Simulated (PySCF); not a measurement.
# CH3AlBr2: core binding energies at several levels of theory, part 2 of 2

PySCF 2.14.0. Atoms count from 0.

**8. X-ray photoelectron lines: SCAN, X2C**

Job settings and geometry (Å):

```
{"job": {"kind": "xps", "basis": "pcX-1"}, "charge": 0, "multiplicity": 1}
C     -0.736910     0.626085     0.222453
Al     0.711432    -0.578044    -0.220654
Br     2.818927     0.126722    -0.594559
Br     0.359391    -2.796405    -0.395253
H     -0.391416     1.662306     0.353492
H     -1.238474     0.302076     1.148894
H     -1.497306     0.612974    -0.576032
```

Method: delta-SCF UKS SCAN, pcX-1 on the ionised atom, pcseg-1 elsewhere, spin-free X2C.

Output:

```text
ground state, core basis on atom 0 (C), 111 functions
  cycle   1  E = -5480.05563952  |g| = 4.97e-01
  cycle   2  E = -5480.00016621  |g| = 6.56e-01
  cycle   3  E = -5480.12651971  |g| = 5.56e-02
  cycle   4  E = -5480.12742020  |g| = 1.43e-02
  cycle   5  E = -5480.12746099  |g| = 5.15e-03
  cycle   6  E = -5480.12746722  |g| = 3.14e-03
  cycle   7  E = -5480.12747345  |g| = 2.44e-04
  E(ground) = -5480.45383064 Eh
hole in C 1s of atom 0
  cycle   1  E = -5468.88802908  |g| = 1.50e+00
  cycle   2  E = -5468.30974266  |g| = 1.71e+00
  cycle   3  E = -5469.40104738  |g| = 3.37e-01
  cycle   4  E = -5469.43376819  |g| = 1.82e-01
  cycle   5  E = -5469.45696354  |g| = 4.01e-02
  cycle   6  E = -5469.45804085  |g| = 5.20e-03
  cycle   7  E = -5469.45806184  |g| = 2.03e-03
  cycle   8  E = -5469.45807072  |g| = 9.03e-04
  cycle   9  E = -5469.45806677  |g| = 5.71e-04
  cycle  10  E = -5469.45807143  |g| = 1.66e-04
  E(ion) = -5469.78173094 Eh   <S^2> = 0.7665   hole on atom = 1.000   binding energy = 290.403 eV
ground state, core basis on atom 1 (Al), 123 functions
  cycle   1  E = -5480.20571103  |g| = 1.57e-01
  cycle   2  E = -5480.20545509  |g| = 5.93e-02
  cycle   3  E = -5480.20550045  |g| = 4.82e-02
  cycle   4  E = -5480.20616249  |g| = 8.95e-03
  cycle   5  E = -5480.20617461  |g| = 8.71e-04
  cycle   6  E = -5480.20617696  |g| = 1.46e-04
  E(ground) = -5480.49430039 Eh
hole in Al 1s of atom 1
  cycle   1  E = -5421.56027591  |g| = 3.97e+00
  cycle   2  E = -5421.05179151  |g| = 2.29e+00
  cycle   3  E = -5421.71264667  |g| = 1.03e+00
  cycle   4  E = -5422.48035191  |g| = 3.69e-01
  cycle   5  E = -5422.56822529  |g| = 7.67e-02
  cycle   6  E = -5422.56928555  |g| = 5.73e-02
  cycle   7  E = -5422.57131909  |g| = 8.74e-03
  cycle   8  E = -5422.57136336  |g| = 1.89e-03
  cycle   9  E = -5422.57136689  |g| = 1.19e-03
  cycle  10  E = -5422.57136742  |g| = 3.82e-04
  E(ion) = -5422.86020055 Eh   <S^2> = 0.7522   hole on atom = 1.000   binding energy = 1568.304 eV
hole in Al 2p of atom 1
  cycle   1  E = -5476.89787928  |g| = 1.07e+00
  cycle   2  E = -5476.34994518  |g| = 1.30e+00
  cycle   3  E = -5477.02358442  |g| = 4.53e-01
  cycle   4  E = -5477.17907766  |g| = 1.01e-01
  cycle   5  E = -5477.18331952  |g| = 5.49e-02
  cycle   6  E = -5477.18504565  |g| = 1.42e-02
  cycle   7  E = -5477.18517799  |g| = 2.55e-03
  cycle   8  E = -5477.18518192  |g| = 6.91e-04
  cycle   9  E = -5477.18518460  |g| = 4.95e-04
  E(ion) = -5477.47694670 Eh   <S^2> = 0.7537   hole on atom = 1.004   binding energy = 82.106 eV
  2p3/2 = 81.715 eV   2p1/2 = 82.234 eV
```

It took 19 s on 1 thread of Intel Xeon Platinum 8175M at 2.50GHz, shared host; peak memory 0.36 GiB.

The holes in one table. −ε is the ground-state orbital energy:

| hole | stands for | environment | ΔSCF (eV; 2p as the shell's mean) | −ε (eV) | ⟨S²⟩ |
| --- | --- | --- | --- | --- | --- |
| C1s on C0 | C0 | methyl carbon bonded to Al | 290.40 | 273.5 | 0.767 |
| Al1s on Al1 | Al1 | aluminium bonded to C, 2 Br | 1568.30 | 1519.8 | 0.752 |
| Al2p on Al1 | Al1 | aluminium bonded to C, 2 Br | 81.89 | 72.3 | 0.754 |

With the spin-orbit splitting: Al1 2p3/2 81.71, 2p1/2 82.23 eV. The table gives each 2p level as the mean over the whole 2p shell (two parts 2p3/2, one part 2p1/2), which differs a little from the single hole in the log.

**9. Core holes by ΔSCF: SCAN, X2C**

Settings changed since step 8:

```diff
@@ -1,2 +1,2 @@
-{"job": {"kind": "xps", "basis": "pcX-1"}, "charge": 0, "multiplicity": 1}
+{"job": {"kind": "xps", "basis": "def2-TZVP"}, "charge": 0, "multiplicity": 1}
 C     -0.736910     0.626085     0.222453
```

With the program's defaults for keys left out, this is: delta-SCF UKS SCAN, def2-TZVP on the ionised atom, pcseg-1 elsewhere, spin-free X2C.

Output:

```text
ground state, core basis on atom 0 (C), 118 functions
  cycle   1  E = -5480.07168034  |g| = 5.11e-01
  cycle   2  E = -5480.01093719  |g| = 6.76e-01
  cycle   3  E = -5480.14585145  |g| = 5.83e-02
  cycle   4  E = -5480.14687512  |g| = 1.61e-02
  cycle   5  E = -5480.14694009  |g| = 6.55e-03
  cycle   6  E = -5480.14694738  |g| = 2.62e-03
  cycle   7  E = -5480.14694844  |g| = 2.44e-04
  E(ground) = -5480.47354762 Eh
hole in C 1s of atom 0
  cycle   1  E = -5468.90548117  |g| = 1.46e+00
  cycle   2  E = -5468.37393189  |g| = 1.56e+00
  cycle   3  E = -5469.38498997  |g| = 3.77e-01
  cycle   4  E = -5469.43761469  |g| = 1.81e-01
  cycle   5  E = -5469.46077693  |g| = 3.46e-02
  cycle   6  E = -5469.46156753  |g| = 5.62e-03
  cycle   7  E = -5469.46158890  |g| = 1.89e-03
  cycle   8  E = -5469.46159706  |g| = 9.21e-04
  cycle   9  E = -5469.46159366  |g| = 5.23e-04
  cycle  10  E = -5469.46159427  |g| = 1.81e-04
  E(ion) = -5469.78524410 Eh   <S^2> = 0.7654   hole on atom = 1.000   binding energy = 290.844 eV
ground state, core basis on atom 1 (Al), 120 functions
  cycle   1  E = -5480.17701718  |g| = 4.30e-02
  cycle   2  E = -5480.17668955  |g| = 4.99e-02
  cycle   3  E = -5480.17740089  |g| = 8.92e-03
  cycle   4  E = -5480.17742428  |g| = 1.17e-03
  cycle   5  E = -5480.17742666  |g| = 6.93e-04
  cycle   6  E = -5480.17742756  |g| = 1.02e-04
  E(ground) = -5480.46667658 Eh
hole in Al 1s of atom 1
  cycle   1  E = -5421.52086904  |g| = 2.90e+00
  cycle   2  E = -5420.97609496  |g| = 2.04e+00
  cycle   3  E = -5421.73074964  |g| = 9.21e-01
  cycle   4  E = -5422.41295070  |g| = 2.23e-01
  cycle   5  E = -5422.44188966  |g| = 7.29e-02
  cycle   6  E = -5422.44442262  |g| = 3.22e-02
  cycle   7  E = -5422.44506527  |g| = 7.65e-03
  cycle   8  E = -5422.44509881  |g| = 1.41e-03
  cycle   9  E = -5422.44510082  |g| = 6.57e-04
  cycle  10  E = -5422.44509710  |g| = 3.80e-04
  E(ion) = -5422.73472557 Eh   <S^2> = 0.7520   hole on atom = 1.000   binding energy = 1570.966 eV
hole in Al 2p of atom 1
  cycle   1  E = -5476.87143736  |g| = 1.06e+00
  cycle   2  E = -5476.30639497  |g| = 1.27e+00
  cycle   3  E = -5476.97771966  |g| = 4.72e-01
  cycle   4  E = -5477.14827583  |g| = 8.86e-02
  cycle   5  E = -5477.15160150  |g| = 5.05e-02
  cycle   6  E = -5477.15306782  |g| = 1.28e-02
  cycle   7  E = -5477.15318084  |g| = 2.49e-03
  cycle   8  E = -5477.15318510  |g| = 6.93e-04
  cycle   9  E = -5477.15318309  |g| = 4.65e-04
  E(ion) = -5477.44644911 Eh   <S^2> = 0.7539   hole on atom = 1.004   binding energy = 82.185 eV
  2p3/2 = 81.789 eV   2p1/2 = 82.308 eV
```

Wall time 21 s (1 thread of Intel Xeon Platinum 8175M at 2.50GHz, shared host); peak memory 0.37 GiB.

The holes in one table. −ε is the ground-state orbital energy:

| hole | stands for | environment | ΔSCF (eV; 2p as the shell's mean) | −ε (eV) | ⟨S²⟩ |
| --- | --- | --- | --- | --- | --- |
| C1s on C0 | C0 | methyl carbon bonded to Al | 290.84 | 273.5 | 0.765 |
| Al1s on Al1 | Al1 | aluminium bonded to C, 2 Br | 1570.97 | 1520.4 | 0.752 |
| Al2p on Al1 | Al1 | aluminium bonded to C, 2 Br | 81.96 | 72.2 | 0.754 |

With the spin-orbit splitting: Al1 2p3/2 81.79, 2p1/2 82.31 eV. The table gives each 2p level as the mean over the whole 2p shell (two parts 2p3/2, one part 2p1/2), which differs a little from the single hole in the log.

**10. Core-electron binding energies: SCAN, non-relativistic**

Settings changed since step 9:

```diff
@@ -1,2 +1,2 @@
-{"job": {"kind": "xps", "basis": "def2-TZVP"}, "charge": 0, "multiplicity": 1}
+{"job": {"kind": "xps", "x2c": false}, "charge": 0, "multiplicity": 1}
 C     -0.736910     0.626085     0.222453
```

With the program's defaults for keys left out, this is: delta-SCF UKS SCAN, pcX-2 on the ionised atom, pcseg-1 elsewhere, non-relativistic.

Output:

```text
ground state, core basis on atom 0 (C), 132 functions
  cycle   1  E = -5430.06769819  |g| = 4.83e-01
  cycle   2  E = -5430.00615550  |g| = 6.58e-01
  cycle   3  E = -5430.13184356  |g| = 5.37e-02
  cycle   4  E = -5430.13254131  |g| = 2.51e-02
  cycle   5  E = -5430.13271272  |g| = 7.90e-03
  cycle   6  E = -5430.13272557  |g| = 3.49e-03
  cycle   7  E = -5430.13272821  |g| = 2.67e-04
  E(ground) = -5430.45469076 Eh
hole in C 1s of atom 0
  cycle   1  E = -5418.89454020  |g| = 1.50e+00
  cycle   2  E = -5418.31356008  |g| = 1.73e+00
  cycle   3  E = -5419.41375698  |g| = 3.27e-01
  cycle   4  E = -5419.44279344  |g| = 1.86e-01
  cycle   5  E = -5419.46654319  |g| = 4.02e-02
  cycle   6  E = -5419.46750537  |g| = 6.12e-03
  cycle   7  E = -5419.46752831  |g| = 2.67e-03
  cycle   8  E = -5419.46753804  |g| = 8.92e-04
  cycle   9  E = -5419.46753347  |g| = 6.19e-04
  cycle  10  E = -5419.46753687  |g| = 1.95e-04
  E(ion) = -5419.78707291 Eh   <S^2> = 0.7668   hole on atom = 1.000   binding energy = 290.281 eV
ground state, core basis on atom 1 (Al), 143 functions
  cycle   1  E = -5430.16871442  |g| = 3.45e-02
  cycle   2  E = -5430.16863423  |g| = 2.85e-02
  cycle   3  E = -5430.16883212  |g| = 1.05e-02
  cycle   4  E = -5430.16886718  |g| = 2.45e-03
  cycle   5  E = -5430.16887231  |g| = 4.87e-04
  E(ground) = -5430.45432875 Eh
hole in Al 1s of atom 1
  cycle   1  E = -5371.64590731  |g| = 3.95e+00
  cycle   2  E = -5371.05275408  |g| = 2.34e+00
  cycle   3  E = -5371.74816091  |g| = 1.06e+00
  cycle   4  E = -5372.55154996  |g| = 3.95e-01
  cycle   5  E = -5372.65089767  |g| = 7.69e-02
  cycle   6  E = -5372.65175130  |g| = 5.88e-02
  cycle   7  E = -5372.65389262  |g| = 9.95e-03
  cycle   8  E = -5372.65395064  |g| = 2.35e-03
  cycle   9  E = -5372.65395349  |g| = 1.28e-03
  cycle  10  E = -5372.65395373  |g| = 5.35e-04
  cycle  11  E = -5372.65395457  |g| = 1.07e-04
  E(ion) = -5372.93876503 Eh   <S^2> = 0.7522   hole on atom = 1.000   binding energy = 1565.078 eV
hole in Al 2p of atom 1
  cycle   1  E = -5426.86169182  |g| = 1.08e+00
  cycle   2  E = -5426.26926579  |g| = 1.34e+00
  cycle   3  E = -5426.98791742  |g| = 4.61e-01
  cycle   4  E = -5427.14340601  |g| = 1.10e-01
  cycle   5  E = -5427.14872391  |g| = 5.36e-02
  cycle   6  E = -5427.15029213  |g| = 1.68e-02
  cycle   7  E = -5427.15047179  |g| = 3.14e-03
  cycle   8  E = -5427.15047885  |g| = 8.50e-04
  cycle   9  E = -5427.15048176  |g| = 5.46e-04
  cycle  10  E = -5427.15048451  |g| = 2.41e-04
  E(ion) = -5427.43987479 Eh   <S^2> = 0.7543   hole on atom = 1.004   binding energy = 82.027 eV
  2p3/2 = 81.640 eV   2p1/2 = 82.155 eV
```

Run time: 23 s. Hardware: 1 thread of Intel Xeon Platinum 8175M at 2.50GHz, shared host; peak memory 0.41 GiB.

Binding energies by hole, beside the orbital energy of the ground state; the difference holds orbital relaxation and, for a density functional, its self-interaction error:

| hole | stands for | environment | ΔSCF (eV; 2p as the shell's mean) | −ε (eV) | ⟨S²⟩ |
| --- | --- | --- | --- | --- | --- |
| C1s on C0 | C0 | methyl carbon bonded to Al | 290.28 | 273.5 | 0.767 |
| Al1s on Al1 | Al1 | aluminium bonded to C, 2 Br | 1565.08 | 1516.7 | 0.752 |
| Al2p on Al1 | Al1 | aluminium bonded to C, 2 Br | 81.81 | 72.3 | 0.754 |

With the spin-orbit splitting: Al1 2p3/2 81.64, 2p1/2 82.15 eV. The table gives each 2p level as the mean over the whole 2p shell (two parts 2p3/2, one part 2p1/2), which differs a little from the single hole in the log.

**11. What came out**

This closing draws on all 2 parts.

```
                                           quantity                 value
                                        point group                    C1
               rotational constants (main isotopes)  3.11, 0.87, 0.68 GHz
                   C1s binding energies, SCAN/pcX-2          C0 290.39 eV
                  Al1s binding energies, SCAN/pcX-2        Al1 1568.24 eV
                  Al2p binding energies, SCAN/pcX-2          Al1 81.76 eV
                  C1s binding energies, B3LYP/pcX-2          C0 290.46 eV
                 Al1s binding energies, B3LYP/pcX-2        Al1 1567.10 eV
                 Al2p binding energies, B3LYP/pcX-2          Al1 81.83 eV
                   C1s binding energies, PBE0/pcX-2          C0 289.95 eV
                  Al1s binding energies, PBE0/pcX-2        Al1 1566.34 eV
                  Al2p binding energies, PBE0/pcX-2          Al1 81.58 eV
                    C1s binding energies, PBE/pcX-2          C0 289.56 eV
                   Al1s binding energies, PBE/pcX-2        Al1 1565.15 eV
                   Al2p binding energies, PBE/pcX-2          Al1 81.14 eV
                     C1s binding energies, HF/pcX-2          C0 290.26 eV
                    Al1s binding energies, HF/pcX-2        Al1 1569.14 eV
                    Al2p binding energies, HF/pcX-2          Al1 81.36 eV
                   C1s binding energies, SCAN/pcX-1          C0 290.40 eV
                  Al1s binding energies, SCAN/pcX-1        Al1 1568.30 eV
                  Al2p binding energies, SCAN/pcX-1          Al1 81.89 eV
               C1s binding energies, SCAN/def2-TZVP          C0 290.84 eV
              Al1s binding energies, SCAN/def2-TZVP        Al1 1570.97 eV
              Al2p binding energies, SCAN/def2-TZVP          Al1 81.96 eV
 C1s binding energies, SCAN/pcX-2, non-relativistic          C0 290.28 eV
Al1s binding energies, SCAN/pcX-2, non-relativistic        Al1 1565.08 eV
Al2p binding energies, SCAN/pcX-2, non-relativistic          Al1 81.81 eV
```

Single values in the summary come from the first sound run of each kind (SCAN/pcX-2), which need not be the best level. The start of the PBE0/def2-SVP relaxation was shaken at random by about 0.01 Å, so part of the energy gained, and of the first lengths quoted, undoes that. Relaxing lowered the energy by 0.038 eV in 5 steps; the close pair that moved most is Al1–Br3, from 2.277 to 2.253 Å.
